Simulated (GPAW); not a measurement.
The system is RuSe.

```xyz
2
Lattice="3.1877 0.0000 0.0000 0.0000 3.1877 0.0000 0.0000 0.0000 3.1877" Properties=species:S:1:pos:R:3 pbc="T T T"
Ru    0.0000    0.0000    0.0000
Se    1.5938    1.5938    1.5938
```

The cell comes from a database or a generator and needn't be the stable form of this composition.

| Quantity | Value |
| --- | --- |
| Program | GPAW 26.7.0 |
| Task | relaxation of cell and atoms |
| Functional | PBEsol |
| Potentials or basis | PAW data sets generated in the run's folder for this functional |
| Cutoff | 600 eV |
| Basis | pw |
| k mesh | 8 × 8 × 8 |
| Occupations | fermi-dirac, width 0.05 eV |
| Spin | no spin polarisation |

At the start: pressure -15.2 GPa; volume 16.20 Å³/atom.

**Question.** How do energy, volume and symmetry change on relaxing?

**Answer.** Over 4 steps the energy falls by 76.5 meV/atom and the volume is 14.73 Å³/atom (-9.0 %); space group Pm-3m (No. 221, to 0.05 Å).

Step by step:
```tsv
step	energy change (eV)	largest force (eV/Å)	pressure (GPa)	volume (Å³)
1	0.0000	0.0000	-15.24	32.39
2	-0.0855	0.0000	-10.85	31.34
3	-0.1508	0.0000	2.15	29.13
4	-0.1531	0.0000	-0.21	29.46
```

Final structure:
```
Ru Se
1.0
     3.08856    0.00000    0.00000
     0.00000    3.08856    0.00000
     0.00000    0.00000    3.08856
Ru Se
1 1
Direct
  0.00000 0.00000 0.00000
  0.50000 0.50000 0.50000
```

Caveat: the real-space grid changes only in steps as the cell moves.

The PBEsol cell relaxation behind this (2 atoms in its input) took 48 s of wall time on one thread of Arm Neoverse V2. The host was shared with other jobs.
